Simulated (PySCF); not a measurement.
# SnP⁺ (triplet) with other numerical set-ups, part 2 of 2

PySCF 2.14.0; each run moves one setting of the base script, with the edits that it forces.

## (4) Cartesian functions on

Edit 2 changes Cartesian functions: off → on.

Contents of input.py:

```python
from pyscf import gto, scf, mcscf, mrpt

mol = gto.M(
    atom='Sn 0 0 0; P 0 0 2.892',
    basis='x2c-svpall',
    charge=1,
    spin=2,
    cart=True,
    verbose=4,
)
mf = scf.ROHF(mol)
mf = mf.sfx2c1e()
mf.kernel()
mc = mcscf.CASSCF(mf, 3, 2)
mc.kernel()
mc.analyze()
mrpt.NEVPT(mc).kernel()
mf.dip_moment()
print('orbital energies (hartree):', mf.mo_energy[..., max(0, mol.nelec[1]-3):mol.nelec[0]+3].round(4))
```

Started as:

```console
> python input.py
```

The program printed:

```text
[... 9 set-up lines left out, the same as in an earlier log ...]
[INPUT] Cartesian GTO integrals (6d 10f)
[... 6 set-up lines left out, the same as in an earlier log ...]
number of NR pGTOs = 151
number of NR cGTOs = 58
[... 3 set-up lines left out, the same as in an earlier log ...]
******** <class 'pyscf.x2c.sfx2c1e.sfX2C1eROHF'> ********
method = sfX2C1eROHF
[... 14 set-up lines left out, the same as in an earlier log ...]
******** <class 'pyscf.x2c.sfx2c1e.SpinFreeX2CHelper'> ********
approx = 1e
xuncontract = 1
[... 1 set-up line left out, the same as in an earlier log ...]
init E= -6514.0959817909
  HOMO = -0.179572347905496  LUMO = -0.0568246015533806  gap/eV = 3.34014
cycle= 1 E= -6514.35045000665  delta_E= -0.254  |g|= 0.196  |ddm|=  1.2
  HOMO = -0.348068066090797  LUMO = -0.240685500031164  gap/eV = 2.92203
cycle= 2 E= -6514.37833807353  delta_E= -0.0279  |g|= 0.0686  |ddm|= 0.586
  HOMO = -0.343256827319716  LUMO = -0.211672818870027  gap/eV = 3.58058
cycle= 3 E= -6514.38324692583  delta_E= -0.00491  |g|= 0.0456  |ddm|= 0.179
  HOMO = -0.328199021098822  LUMO = -0.216500514063733  gap/eV = 3.03947
cycle= 4 E= -6514.385322787  delta_E= -0.00208  |g|= 0.0179  |ddm|= 0.0935
  HOMO = -0.336046705964693  LUMO = -0.213383958915368  gap/eV = 3.33782
cycle= 5 E= -6514.38612786951  delta_E= -0.000805  |g|= 0.0108  |ddm|= 0.0817
  HOMO = -0.335200103056704  LUMO = -0.2143496224244  gap/eV = 3.28851
cycle= 6 E= -6514.38628202134  delta_E= -0.000154  |g|= 0.00301  |ddm|= 0.0382
  HOMO = -0.336104573222724  LUMO = -0.213437144608264  gap/eV = 3.33795
cycle= 7 E= -6514.38629628919  delta_E= -1.43e-05  |g|= 0.00118  |ddm|= 0.0127
  HOMO = -0.33595264960588  LUMO = -0.213560595697738  gap/eV = 3.33046
cycle= 8 E= -6514.38629809683  delta_E= -1.81e-06  |g|= 0.000111  |ddm|= 0.00309
  HOMO = -0.335967860283876  LUMO = -0.21356606394279  gap/eV = 3.33072
cycle= 9 E= -6514.38629811341  delta_E= -1.66e-08  |g|= 1.03e-05  |ddm|= 0.000349
  HOMO = -0.335965102812256  LUMO = -0.213564662101955  gap/eV = 3.33069
cycle= 10 E= -6514.38629811352  delta_E= -1.16e-10  |g|= 2.63e-06  |ddm|= 4.05e-05
  HOMO = -0.335963961109375  LUMO = -0.21356555183693  gap/eV = 3.33063
Extra cycle  E= -6514.38629811353  delta_E= -9.09e-13  |g|= 1.79e-06  |ddm|= 1.01e-05
converged SCF energy = -6514.38629811353

******** <class 'pyscf.mcscf.mc1step.CASSCF'> ********
CAS (2e+0e, 3o), ncore = 31, nvir = 24
max_cycle_macro = 50
max_cycle_micro = 4
conv_tol = 1e-07
conv_tol_grad = None
orbital rotation max_stepsize = 0.02
orbital rotation threshold for CI restart = 0.01
augmented hessian ah_max_cycle = 30
augmented hessian ah_conv_tol = 1e-12
augmented hessian ah_linear dependence = 1e-14
augmented hessian ah_level shift = 1e-08
augmented hessian ah_start_tol = 2.5
augmented hessian ah_start_cycle = 3
augmented hessian ah_grad_trust_region = 3
kf_trust_region = 3
kf_interval = 4
ci_response_space = 4
ci_grad_trust_region = 3
with_dep4 0
natorb = False
canonicalization = True
sorting_mo_energy = False
ao2mo_level = 2
internal_rotation = False
******** <class 'pyscf.fci.direct_spin1.FCISolver'> ********
max. cycles = 50
conv_tol = 1e-08
davidson only = False
linear dependence = 1e-12
level shift = 0.001
max iter space = 12
nroots = 1
pspace_size = 400
spin = None
CASCI E = -6514.38629811353  S^2 = 2.0000000
Set conv_tol_grad to 0.000316228
macro iter   1 (  1 JK    1 micro), CASSCF E = -6514.38629811353  dE =  0.00000000e+00  S^2 = 2.0000000
               |grad[o]|=1.39e-06  |grad[c]|=3.63e-13  |ddm|=3.14e-16  |maxRot[o]|=    0
1-step CASSCF converged in   1 macro (  1 JK   1 micro) steps
CASSCF canonicalization
Density matrix diagonal elements [1.00000000e+00 1.00000000e+00 9.32532365e-12]
CASSCF energy = -6514.38629811353
CASCI E = -6514.38629811353  E(CI) = -1.44043296803738  S^2 = 2.0000000
Natural occ [1.00000000e+00 1.00000000e+00 4.74867832e-17]
Natural orbital (expansion on meta-Lowdin AOs) in CAS space
               #1        #2        #3
0 Sn 1s         -0.00000   0.00000  -0.00000
0 Sn 2s         -0.00000   0.00000  -0.00000
0 Sn 3s          0.00000  -0.00000   0.00000
0 Sn 4s          0.00000  -0.00000   0.00000
0 Sn 5s          0.00000  -0.00000  -0.00000
0 Sn 6s          0.00000  -0.00000  -0.00000
0 Sn 2px        -0.00003  -0.00000  -0.00001
0 Sn 2py         0.00000  -0.00003   0.00001
0 Sn 2pz        -0.00000   0.00000  -0.00000
0 Sn 3px         0.00023   0.00003   0.00005
0 Sn 3py        -0.00003   0.00023  -0.00007
0 Sn 3pz         0.00000  -0.00000  -0.00000
0 Sn 4px        -0.00096  -0.00012   0.00003
0 Sn 4py         0.00012  -0.00096  -0.00005
0 Sn 4pz         0.00000  -0.00000   0.00000
0 Sn 5px         0.20988   0.02560  -0.57295
0 Sn 5py        -0.02560   0.20988   0.79088
0 Sn 5pz        -0.00000   0.00000  -0.00000
0 Sn 6px        -0.00063  -0.00008  -0.00996
0 Sn 6py         0.00008  -0.00063   0.01375
0 Sn 6pz        -0.00000   0.00000  -0.00000
0 Sn 3dxx       -0.00000   0.00000  -0.00000
0 Sn 3dxy       -0.00000  -0.00000   0.00000
0 Sn 3dxz       -0.00041  -0.00005  -0.00007
0 Sn 3dyy       -0.00000   0.00000  -0.00000
0 Sn 3dyz        0.00005  -0.00041   0.00010
0 Sn 3dzz       -0.00000   0.00000  -0.00000
0 Sn 4dxx       -0.00000   0.00000  -0.00000
0 Sn 4dxy       -0.00000  -0.00000  -0.00000
0 Sn 4dxz       -0.00118  -0.00014   0.00001
0 Sn 4dyy        0.00000  -0.00000  -0.00000
0 Sn 4dyz        0.00014  -0.00118  -0.00001
0 Sn 4dzz       -0.00000   0.00000  -0.00000
0 Sn 5dxx       -0.00000   0.00000   0.00000
0 Sn 5dxy       -0.00000  -0.00000   0.00000
0 Sn 5dxz        0.04372   0.00533   0.00381
0 Sn 5dyy        0.00000  -0.00000   0.00000
0 Sn 5dyz       -0.00533   0.04372  -0.00526
0 Sn 5dzz        0.00000  -0.00000  -0.00000
1  P 1s         -0.00000   0.00000  -0.00000
1  P 2s          0.00000  -0.00000   0.00000
1  P 3s          0.00000  -0.00000   0.00000
1  P 4s         -0.00000   0.00000  -0.00000
1  P 2px        -0.00569  -0.00069  -0.00024
1  P 2py         0.00069  -0.00569   0.00033
1  P 2pz        -0.00000   0.00000   0.00000
1  P 3px         0.96858   0.11814   0.12415
1  P 3py        -0.11814   0.96858  -0.17137
1  P 3pz         0.00000  -0.00000  -0.00000
1  P 4px         0.00971   0.00118   0.01694
1  P 4py        -0.00118   0.00971  -0.02338
1  P 4pz        -0.00000   0.00000  -0.00000
1  P 3dxx        0.00000  -0.00000  -0.00000
1  P 3dxy       -0.00000   0.00000  -0.00000
1  P 3dxz       -0.03330  -0.00406   0.01010
1  P 3dyy       -0.00000   0.00000  -0.00000
1  P 3dyz        0.00406  -0.03330  -0.01394
1  P 3dzz       -0.00000   0.00000   0.00000
<mo_coeff-mcscf|mo_coeff-hf>  1      1        1.00000000
<mo_coeff-mcscf|mo_coeff-hf>  2      2        1.00000000
<mo_coeff-mcscf|mo_coeff-hf>  3      3        0.98030684
<mo_coeff-mcscf|mo_coeff-hf>  4      4        0.98030684
<mo_coeff-mcscf|mo_coeff-hf>  5      5        1.00000000
<mo_coeff-mcscf|mo_coeff-hf>  6      6        1.00000000
<mo_coeff-mcscf|mo_coeff-hf>  7      7        1.00000000
<mo_coeff-mcscf|mo_coeff-hf>  8      8        0.92694037
<mo_coeff-mcscf|mo_coeff-hf>  9      9        0.92694037
<mo_coeff-mcscf|mo_coeff-hf>  10     10       1.00000000
<mo_coeff-mcscf|mo_coeff-hf>  11     11       0.99986811
<mo_coeff-mcscf|mo_coeff-hf>  12     12       0.99986811
<mo_coeff-mcscf|mo_coeff-hf>  13     14       0.99951544
<mo_coeff-mcscf|mo_coeff-hf>  14     13       0.99951544
<mo_coeff-mcscf|mo_coeff-hf>  15     15       1.00000000
<mo_coeff-mcscf|mo_coeff-hf>  16     16       1.00000000
<mo_coeff-mcscf|mo_coeff-hf>  17     17       1.00000000
<mo_coeff-mcscf|mo_coeff-hf>  18     18       0.96774584
<mo_coeff-mcscf|mo_coeff-hf>  19     19       0.96774584
<mo_coeff-mcscf|mo_coeff-hf>  20     20       1.00000000
<mo_coeff-mcscf|mo_coeff-hf>  21     21       0.86482136
<mo_coeff-mcscf|mo_coeff-hf>  21     22      -0.50207969
<mo_coeff-mcscf|mo_coeff-hf>  22     21       0.50207969
<mo_coeff-mcscf|mo_coeff-hf>  22     22       0.86482136
<mo_coeff-mcscf|mo_coeff-hf>  23     23       1.00000000
<mo_coeff-mcscf|mo_coeff-hf>  24     24       0.99998094
<mo_coeff-mcscf|mo_coeff-hf>  25     25       0.99998094
<mo_coeff-mcscf|mo_coeff-hf>  26     27       0.99998464
<mo_coeff-mcscf|mo_coeff-hf>  27     26       0.99998464
<mo_coeff-mcscf|mo_coeff-hf>  28     28       1.00000000
<mo_coeff-mcscf|mo_coeff-hf>  29     29       1.00000000
<mo_coeff-mcscf|mo_coeff-hf>  30     30       1.00000000
<mo_coeff-mcscf|mo_coeff-hf>  31     31       1.00000000
<mo_coeff-mcscf|mo_coeff-hf>  32     32       1.00000000
<mo_coeff-mcscf|mo_coeff-hf>  33     33       1.00000000
<mo_coeff-mcscf|mo_coeff-hf>  34     34       1.00000000
<mo_coeff-mcscf|mo_coeff-hf>  35     35       1.00000000
<mo_coeff-mcscf|mo_coeff-hf>  36     36       1.00000000
<mo_coeff-mcscf|mo_coeff-hf>  37     37       1.00000000
<mo_coeff-mcscf|mo_coeff-hf>  38     38       0.99946884
<mo_coeff-mcscf|mo_coeff-hf>  39     39       0.99946884
<mo_coeff-mcscf|mo_coeff-hf>  40     41       0.98121358
<mo_coeff-mcscf|mo_coeff-hf>  41     40       0.98121358
<mo_coeff-mcscf|mo_coeff-hf>  42     42       1.00000000
<mo_coeff-mcscf|mo_coeff-hf>  43     43       1.00000000
<mo_coeff-mcscf|mo_coeff-hf>  44     44      -0.41736474
<mo_coeff-mcscf|mo_coeff-hf>  44     45       0.90873906
<mo_coeff-mcscf|mo_coeff-hf>  45     44       0.90873906
<mo_coeff-mcscf|mo_coeff-hf>  45     45       0.41736474
<mo_coeff-mcscf|mo_coeff-hf>  46     46       1.00000000
<mo_coeff-mcscf|mo_coeff-hf>  47     47       1.00000000
<mo_coeff-mcscf|mo_coeff-hf>  48     48       0.84092104
<mo_coeff-mcscf|mo_coeff-hf>  48     49       0.54115784
<mo_coeff-mcscf|mo_coeff-hf>  49     48      -0.54115784
<mo_coeff-mcscf|mo_coeff-hf>  49     49       0.84092104
<mo_coeff-mcscf|mo_coeff-hf>  50     50       0.99999888
<mo_coeff-mcscf|mo_coeff-hf>  51     51       0.99999888
<mo_coeff-mcscf|mo_coeff-hf>  52     52       0.98482800
<mo_coeff-mcscf|mo_coeff-hf>  53     53       0.98482800
<mo_coeff-mcscf|mo_coeff-hf>  54     54       1.00000000
<mo_coeff-mcscf|mo_coeff-hf>  55     55       1.00000000
<mo_coeff-mcscf|mo_coeff-hf>  56     56       1.00000000
<mo_coeff-mcscf|mo_coeff-hf>  57     57       1.00000000
<mo_coeff-mcscf|mo_coeff-hf>  58     58       1.00000000
** Largest CI components **
  [alpha occ-orbitals] [beta occ-orbitals]            CI coefficient
  [0 1]                []                              0.999999999995
 ** Mulliken pop on meta-lowdin orthogonal AOs  **
 ** Mulliken pop  **
pop of  0 Sn 1s           1.99650
pop of  0 Sn 2s           1.60511
pop of  0 Sn 3s           1.19371
pop of  0 Sn 4s           1.78849
pop of  0 Sn 5s           0.50944
pop of  0 Sn 6s           0.00352
pop of  0 Sn 2px          2.00000
pop of  0 Sn 2py          2.00000
pop of  0 Sn 2pz          2.00000
pop of  0 Sn 3px          2.00000
pop of  0 Sn 3py          2.00000
pop of  0 Sn 3pz          2.00000
pop of  0 Sn 4px          1.99999
pop of  0 Sn 4py          1.99999
pop of  0 Sn 4pz          1.99998
pop of  0 Sn 5px          0.04471
pop of  0 Sn 5py          0.04471
pop of  0 Sn 5pz          1.02233
pop of  0 Sn 6px          0.00001
pop of  0 Sn 6py          0.00001
pop of  0 Sn 6pz          0.00943
pop of  0 Sn 3dxx         1.74029
pop of  0 Sn 3dxy         2.00000
pop of  0 Sn 3dxz         2.00000
pop of  0 Sn 3dyy         1.74029
pop of  0 Sn 3dyz         2.00000
pop of  0 Sn 3dzz         1.74026
pop of  0 Sn 4dxx         1.88061
pop of  0 Sn 4dxy         1.99994
pop of  0 Sn 4dxz         1.99996
pop of  0 Sn 4dyy         1.88061
pop of  0 Sn 4dyz         1.99996
pop of  0 Sn 4dzz         1.87264
pop of  0 Sn 5dxx         0.00250
pop of  0 Sn 5dxy         0.00006
pop of  0 Sn 5dxz         0.00197
pop of  0 Sn 5dyy         0.00250
pop of  0 Sn 5dyz         0.00197
pop of  0 Sn 5dzz         0.00693
pop of  1  P 1s           2.00000
pop of  1  P 2s           1.99945
pop of  1  P 3s           1.94514
pop of  1  P 4s           0.00155
pop of  1  P 2px          1.99996
pop of  1  P 2py          1.99996
pop of  1  P 2pz          1.99998
pop of  1  P 3px          0.95217
pop of  1  P 3py          0.95217
pop of  1  P 3pz          1.05075
pop of  1  P 4px          0.00010
pop of  1  P 4py          0.00010
pop of  1  P 4pz          0.00037
pop of  1  P 3dxx         0.00129
pop of  1  P 3dxy         0.00000
pop of  1  P 3dxz         0.00113
pop of  1  P 3dyy         0.00129
pop of  1  P 3dyz         0.00113
pop of  1  P 3dzz         0.00506
 ** Mulliken atomic charges  **
charge of    0Sn =      0.91159
charge of    1P =      0.08841
Mulliken spin population analysis on meta-Lowdin AOs:
 ** Mulliken pop on meta-lowdin orthogonal AOs  **
 ** Mulliken pop  **
pop of  0 Sn 1s           0.00000
pop of  0 Sn 2s          -0.00000
pop of  0 Sn 3s           0.00000
pop of  0 Sn 4s           0.00000
pop of  0 Sn 5s           0.00000
pop of  0 Sn 6s           0.00000
pop of  0 Sn 2px          0.00000
pop of  0 Sn 2py          0.00000
pop of  0 Sn 2pz          0.00000
pop of  0 Sn 3px          0.00000
pop of  0 Sn 3py          0.00000
pop of  0 Sn 3pz         -0.00000
pop of  0 Sn 4px          0.00000
pop of  0 Sn 4py          0.00000
pop of  0 Sn 4pz          0.00000
pop of  0 Sn 5px          0.04470
pop of  0 Sn 5py          0.04470
pop of  0 Sn 5pz         -0.00000
pop of  0 Sn 6px          0.00000
pop of  0 Sn 6py          0.00000
pop of  0 Sn 6pz         -0.00000
pop of  0 Sn 3dxx        -0.00000
pop of  0 Sn 3dxy         0.00000
pop of  0 Sn 3dxz         0.00000
pop of  0 Sn 3dyy         0.00000
pop of  0 Sn 3dyz         0.00000
pop of  0 Sn 3dzz         0.00000
pop of  0 Sn 4dxx         0.00000
pop of  0 Sn 4dxy         0.00000
pop of  0 Sn 4dxz         0.00000
pop of  0 Sn 4dyy         0.00000
pop of  0 Sn 4dyz         0.00000
pop of  0 Sn 4dzz        -0.00000
pop of  0 Sn 5dxx        -0.00000
pop of  0 Sn 5dxy         0.00000
pop of  0 Sn 5dxz         0.00194
pop of  0 Sn 5dyy         0.00000
pop of  0 Sn 5dyz         0.00194
pop of  0 Sn 5dzz         0.00000
pop of  1  P 1s           0.00000
pop of  1  P 2s          -0.00000
pop of  1  P 3s          -0.00000
pop of  1  P 4s           0.00000
pop of  1  P 2px          0.00003
pop of  1  P 2py          0.00003
pop of  1  P 2pz         -0.00000
pop of  1  P 3px          0.95210
pop of  1  P 3py          0.95210
pop of  1  P 3pz         -0.00000
pop of  1  P 4px          0.00010
pop of  1  P 4py          0.00010
pop of  1  P 4pz          0.00000
pop of  1  P 3dxx        -0.00000
pop of  1  P 3dxy         0.00000
pop of  1  P 3dxz         0.00113
pop of  1  P 3dyy         0.00000
pop of  1  P 3dyz         0.00113
pop of  1  P 3dzz         0.00000
 ** Mulliken atomic charges  **
charge of    0Sn =     49.90671
charge of    1P =     13.09329
spop of 0 Sn 1s         0.00000
spop of 0 Sn 2s        -0.00000
spop of 0 Sn 3s         0.00000
spop of 0 Sn 4s         0.00000
spop of 0 Sn 5s         0.00000
spop of 0 Sn 6s         0.00000
spop of 0 Sn 2px        0.00000
spop of 0 Sn 2py        0.00000
spop of 0 Sn 2pz        0.00000
spop of 0 Sn 3px        0.00000
spop of 0 Sn 3py        0.00000
spop of 0 Sn 3pz       -0.00000
spop of 0 Sn 4px        0.00000
spop of 0 Sn 4py        0.00000
spop of 0 Sn 4pz        0.00000
spop of 0 Sn 5px        0.04470
spop of 0 Sn 5py        0.04470
spop of 0 Sn 5pz       -0.00000
spop of 0 Sn 6px        0.00000
spop of 0 Sn 6py        0.00000
spop of 0 Sn 6pz       -0.00000
spop of 0 Sn 3dxx      -0.00000
spop of 0 Sn 3dxy       0.00000
spop of 0 Sn 3dxz       0.00000
spop of 0 Sn 3dyy       0.00000
spop of 0 Sn 3dyz       0.00000
spop of 0 Sn 3dzz       0.00000
spop of 0 Sn 4dxx       0.00000
spop of 0 Sn 4dxy       0.00000
spop of 0 Sn 4dxz       0.00000
spop of 0 Sn 4dyy       0.00000
spop of 0 Sn 4dyz       0.00000
spop of 0 Sn 4dzz      -0.00000
spop of 0 Sn 5dxx      -0.00000
spop of 0 Sn 5dxy       0.00000
spop of 0 Sn 5dxz       0.00194
spop of 0 Sn 5dyy       0.00000
spop of 0 Sn 5dyz       0.00194
spop of 0 Sn 5dzz       0.00000
spop of 1  P 1s         0.00000
spop of 1  P 2s        -0.00000
spop of 1  P 3s        -0.00000
spop of 1  P 4s         0.00000
spop of 1  P 2px        0.00003
spop of 1  P 2py        0.00003
spop of 1  P 2pz       -0.00000
spop of 1  P 3px        0.95210
spop of 1  P 3py        0.95210
spop of 1  P 3pz       -0.00000
spop of 1  P 4px        0.00010
spop of 1  P 4py        0.00010
spop of 1  P 4pz        0.00000
spop of 1  P 3dxx      -0.00000
spop of 1  P 3dxy       0.00000
spop of 1  P 3dxz       0.00113
spop of 1  P 3dyy       0.00000
spop of 1  P 3dyz       0.00113
spop of 1  P 3dzz       0.00000
Mulliken atomic spins:
spin of  0Sn =      0.09329
spin of  1P =      1.90671

******** <class 'pyscf.mrpt.nevpt2.NEVPT'> ********
NEVPT2 (2e+0e, 3o), ncore = 31, nvir = 24
root = 0

WARN: Active orbitals [2] (occs = [4.74867832e-17]) are canonicalized with external orbitals

Natural occ [1.00000000e+00 1.00000000e+00 4.74867832e-17]
Natural orbital (expansion on meta-Lowdin AOs) in CAS space
               #1        #2        #3
0 Sn 1s         -0.00000   0.00000  -0.00000
0 Sn 2s         -0.00000   0.00000  -0.00000
0 Sn 3s          0.00000  -0.00000   0.00000
0 Sn 4s          0.00000  -0.00000   0.00000
0 Sn 5s          0.00000  -0.00000  -0.00000
0 Sn 6s          0.00000  -0.00000  -0.00000
0 Sn 2px        -0.00003  -0.00000  -0.00001
0 Sn 2py         0.00000  -0.00003   0.00001
0 Sn 2pz        -0.00000   0.00000  -0.00000
0 Sn 3px         0.00023   0.00003   0.00005
0 Sn 3py        -0.00003   0.00023  -0.00007
0 Sn 3pz         0.00000  -0.00000  -0.00000
0 Sn 4px        -0.00096  -0.00012   0.00003
0 Sn 4py         0.00012  -0.00096  -0.00005
0 Sn 4pz         0.00000  -0.00000   0.00000
0 Sn 5px         0.20988   0.02560  -0.57295
0 Sn 5py        -0.02560   0.20988   0.79088
0 Sn 5pz        -0.00000   0.00000  -0.00000
0 Sn 6px        -0.00063  -0.00008  -0.00996
0 Sn 6py         0.00008  -0.00063   0.01375
0 Sn 6pz        -0.00000   0.00000  -0.00000
0 Sn 3dxx       -0.00000   0.00000  -0.00000
0 Sn 3dxy       -0.00000  -0.00000   0.00000
0 Sn 3dxz       -0.00041  -0.00005  -0.00007
0 Sn 3dyy       -0.00000   0.00000  -0.00000
0 Sn 3dyz        0.00005  -0.00041   0.00010
0 Sn 3dzz       -0.00000   0.00000  -0.00000
0 Sn 4dxx       -0.00000   0.00000  -0.00000
0 Sn 4dxy       -0.00000  -0.00000  -0.00000
0 Sn 4dxz       -0.00118  -0.00014   0.00001
0 Sn 4dyy        0.00000  -0.00000  -0.00000
0 Sn 4dyz        0.00014  -0.00118  -0.00001
0 Sn 4dzz       -0.00000   0.00000  -0.00000
0 Sn 5dxx       -0.00000   0.00000   0.00000
0 Sn 5dxy       -0.00000  -0.00000   0.00000
0 Sn 5dxz        0.04372   0.00533   0.00381
0 Sn 5dyy        0.00000  -0.00000   0.00000
0 Sn 5dyz       -0.00533   0.04372  -0.00526
0 Sn 5dzz        0.00000  -0.00000  -0.00000
1  P 1s         -0.00000   0.00000  -0.00000
1  P 2s          0.00000  -0.00000   0.00000
1  P 3s          0.00000  -0.00000   0.00000
1  P 4s         -0.00000   0.00000  -0.00000
1  P 2px        -0.00569  -0.00069  -0.00024
1  P 2py         0.00069  -0.00569   0.00033
1  P 2pz        -0.00000   0.00000   0.00000
1  P 3px         0.96858   0.11814   0.12415
1  P 3py        -0.11814   0.96858  -0.17137
1  P 3pz         0.00000  -0.00000  -0.00000
1  P 4px         0.00971   0.00118   0.01694
1  P 4py        -0.00118   0.00971  -0.02338
1  P 4pz        -0.00000   0.00000  -0.00000
1  P 3dxx        0.00000  -0.00000  -0.00000
1  P 3dxy       -0.00000   0.00000  -0.00000
1  P 3dxz       -0.03330  -0.00406   0.01010
1  P 3dyy       -0.00000   0.00000  -0.00000
1  P 3dyz        0.00406  -0.03330  -0.01394
1  P 3dzz       -0.00000   0.00000   0.00000
<CAS-nat-orb|mo-hf>  32     33       1.00000000
<CAS-nat-orb|mo-hf>  33     32       1.00000000
<CAS-nat-orb|mo-hf>  34     34       1.00000000
Sr    (-1)',   E = -0.00033718055586
Si    (+1)',   E = -0.00000132278416
Sijrs (0)  ,   E = -0.10132194278400
Sijr  (+1) ,   E = -0.01838224383358
Srsi  (-1) ,   E = -0.02896992782730
Srs   (-2) ,   E = -0.00358736794415
Sij   (+2) ,   E = -0.00378291800291
Sir   (0)' ,   E = -0.02238566837504
Nevpt2 Energy = -0.178768572107005
Dipole moment(X, Y, Z, Debye):  0.00000, -0.00000,  1.43690
orbital energies (hartree): [-0.9024 -0.7533 -0.5001 -0.336  -0.336  -0.2136 -0.2136 -0.1249]
```

Run time: 1.6 s. Hardware: 1 thread, shared host.

Outcome: E(SCF) = -6514.386298 Eh (-0.4142 eV from the base), 10 cycles, E(CAS) − E(SCF) = 0.00000 Eh, NEVPT2 = -0.17877 Eh.

Natural occupations of the active orbitals: 1.00, 1.00, 0.00. All lie within 0.1 of a whole number.

## (5) Comparison

What follows sums up all 2 parts.

| run | E(SCF) (hartree) | from base (eV) | cycles | functions | after the SCF |
| --- | --- | --- | --- | --- | --- |
| base | -6514.371077 | 0 | 10 | 54 | NEVPT2 correlation -4.211 eV (from the SCF energy, the CASSCF gain included) |
| spin-free X2C off (poor choice) | -6229.034931 | not comparable | 10 | 54 | NEVPT2 correlation -4.335 eV (from the SCF energy, the CASSCF gain included) |
| Cartesian functions on | -6514.386298 | -0.4142 | 10 | 58 | NEVPT2 correlation -4.865 eV (from the SCF energy, the CASSCF gain included) |

Wall time on 1 thread, shared host, start-up included: base 1.6 s; spin-free X2C off (poor choice) 1.3 s; Cartesian functions on 1.6 s.

In words: Rows marked «poor choice» come from settings spoiled on purpose.
